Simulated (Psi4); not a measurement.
# CSeO (carbonyl selenide) at wB97M-V/6-31G(d) (spherical functions, sweep point 6)

What is the vertical ionisation energy of CSeO (carbonyl selenide) at wB97M-V/6-31G* (spherical functions, sweep point 6)? 

The results are computed with Psi4 1.11.

6 further runs of the same task are left out: 1 that didn't finish, 5 set aside as unsound or not needed.

### 1 Starting point

CSeO has 3 atoms, charge 0, and is taken as a singlet. SMILES: `O=C=[Se]`. Geometry: relaxed at PBE0-D4/def2-TZVP.

Bond lengths: O1–C2 1.149 Å, C2–Se3 1.707 Å. Angles: O1–C2–Se3 180.0°.

### 2 A single-point energy at wB97M-V/6-31G(d) (spherical functions, sweep point 6)

Input file job.inp:

```
memory 1600 mb

molecule m {
  O     -0.819960     0.994920    -0.346520
  C     -0.114120     0.138480    -0.048230
  Se     0.934090    -1.133390     0.394750
  symmetry c1
}

set {
  basis 6-31G*
  puream true
  scf_type pk
  dft_radial_points 99
  dft_spherical_points 590
  d_convergence 1e-08
  e_convergence 1e-08
}

result = energy("wb97m-v")
print_variables()
```

Run with:

```console
$ psi4 job.inp job.out -n 1
```

job.out:

```text
[...]
  Running in c1 symmetry.
[...]
  Nuclear repulsion =  135.757233553286994
[...]
  Multiplicity = 1
[...]
  Nalpha       = 24
  Nbeta        = 24
[...]
    Number of basis functions: 60
[...]
   @RKS iter   1: -2513.75135124156532   -2.25682e+00   3.36549e-02 ADIIS/DIIS
[...]
   @RKS iter  12: -2514.42867317952050   -1.36424e-12   1.31913e-09 DIIS
[...]
    Orbital Energies [Eh]
    ---------------------
    Doubly Occupied:
       1A   -454.519784     2A    -58.412458     3A    -52.344157
       4A    -52.341402     5A    -52.341402     6A    -19.454274
       7A    -10.532063     8A     -8.045108     9A     -5.951508
      10A     -5.939147    11A     -5.939147    12A     -2.252924
      13A     -2.247644    14A     -2.247644    15A     -2.237826
      16A     -2.237826    17A     -1.285832    18A     -0.903527
      19A     -0.669726    20A     -0.590772    21A     -0.590772
      22A     -0.558862    23A     -0.367084    24A     -0.367084
[...]
  @RKS Final Energy: -2514.42867317952050
   => Energetics <=
    Nuclear Repulsion Energy =            135.7572335532869943
    One-Electron Energy =               -3766.4173963113016725
    Two-Electron Energy =                1195.7458817842709777
    DFT Exchange-Correlation Energy =     -79.7142026047554140
    Empirical Dispersion Energy =           0.0000000000000000
    VV10 Nonlocal Energy =                  0.1998103989790933
    Total Energy =                      -2514.4286731795205014
[...]
 Multipole Moments:
 ------------------------------------------------------------------------------------
     Multipole            Electronic (a.u.)      Nuclear  (a.u.)        Total (a.u.)
 ------------------------------------------------------------------------------------
 L = 1.  Multiply by 2.5417464519 to convert [e a0] to [Debye]
 Dipole X            :         -0.0000198            0.0000204            0.0000006
 Dipole Y            :         -0.0000032            0.0000033            0.0000001
 Dipole Z            :         -7.0488106            6.9137847           -0.1350259
 Magnitude           :                                                    0.1350259
[...]
```

Wall time 32 s (1 thread of Intel Xeon at 2.70GHz, shared host); peak memory 0.82 GiB.

### 3 The doublet cation

Input file input.dat:

```
memory 1600 mb

molecule system {
  1 2
  O     -0.819960     0.994920    -0.346520
  C     -0.114120     0.138480    -0.048230
  Se     0.934090    -1.133390     0.394750
  symmetry c1
}

set basis 6-31G*
set reference uks
set puream true
set scf_type pk
set dft_radial_points 99
set dft_spherical_points 590
set d_convergence 1e-08
set e_convergence 1e-08
set maxiter 100

e_tot = energy("wb97m-v")
```

Run with:

```console
$ psi4 -i input.dat -o output.dat -n 1
```

output.dat:

```text
[...]
  Running in c1 symmetry.
[...]
  Nuclear repulsion =  135.757233553286994
[...]
  Multiplicity = 2
[...]
  Nalpha       = 24
  Nbeta        = 23
[...]
    Number of basis functions: 60
[...]
   @UKS iter   1: -2513.47973686138721   -1.98521e+00   3.24557e-02 DIIS/ADIIS
[...]
   @UKS iter  15: -2514.04741650534834   -1.81899e-12   5.53546e-09 DIIS
[...]
   @S^2 Observed:                7.579161057E-01
[...]
    Orbital Energies [Eh]
    ---------------------
    Alpha Occupied:
       1A   -454.853936     2A    -58.744087     3A    -52.677382
       4A    -52.675227     5A    -52.671696     6A    -19.748503
       7A    -10.806677     8A     -8.376716     9A     -6.281242
      10A     -6.279489    11A     -6.264184    12A     -2.585993
      13A     -2.584584    14A     -2.572389    15A     -2.571484
      16A     -2.568275    17A     -1.561648    18A     -1.220568
      19A     -0.940005    20A     -0.867263    21A     -0.857349
      22A     -0.853065    23A     -0.690698    24A     -0.657124
    Alpha Virtual:
      25A     -0.224548    26A     -0.213199    27A     -0.158776
[...]
  @UKS Final Energy: -2514.04741650534834
   => Energetics <=
    Nuclear Repulsion Energy =            135.7572335532869943
    One-Electron Energy =               -3751.5247730617611523
    Two-Electron Energy =                1181.0728437924412901
    DFT Exchange-Correlation Energy =     -79.5500857099471972
    Empirical Dispersion Energy =           0.0000000000000000
    VV10 Nonlocal Energy =                  0.1973649206318796
    Total Energy =                      -2514.0474165053483375
[...]
 Multipole Moments:
 ------------------------------------------------------------------------------------
     Multipole            Electronic (a.u.)      Nuclear  (a.u.)        Total (a.u.)
 ------------------------------------------------------------------------------------
 L = 1.  Multiply by 2.5417464519 to convert [e a0] to [Debye]
 Dipole X            :         -0.0000186            0.0000204            0.0000019
 Dipole Y            :         -0.0000032            0.0000033            0.0000001
 Dipole Z            :         -6.8502112            6.9137847            0.0635735
 Magnitude           :                                                    0.0635735
[...]
```

Run time: 42 s. Hardware: 1 thread of Intel Xeon at 2.70GHz, shared host; peak memory 0.81 GiB.

### 4 What came out

At wB97M-V/6-31G* (spherical functions, sweep point 6):

| quantity | value |
| --- | --- |
| singlet CSeO: total energy | -2514.42867 Eh |
| singlet CSeO: dipole moment | 0.34 D |
| singlet CSeO: HOMO energy | -9.99 eV |
| singlet CSeO: LUMO energy | 1.45 eV |
| singlet CSeO: HOMO–LUMO gap | 11.44 eV |
| doublet cation: total energy | -2514.04742 Eh |
| doublet cation: HOMO energy (highest over α and β) | -17.48 eV |
| doublet cation: LUMO energy (lowest over α and β) | -10.74 eV |
| doublet cation: ⟨S²⟩ | 0.758 |
| vertical ionisation energy (to the doublet cation) | 10.375 eV |

**Reading.** The vertical ionisation energy comes to 10.37 eV (1001 kJ/mol). The negative HOMO energy of the first species, 9.99 eV, lies 0.39 eV below that difference.
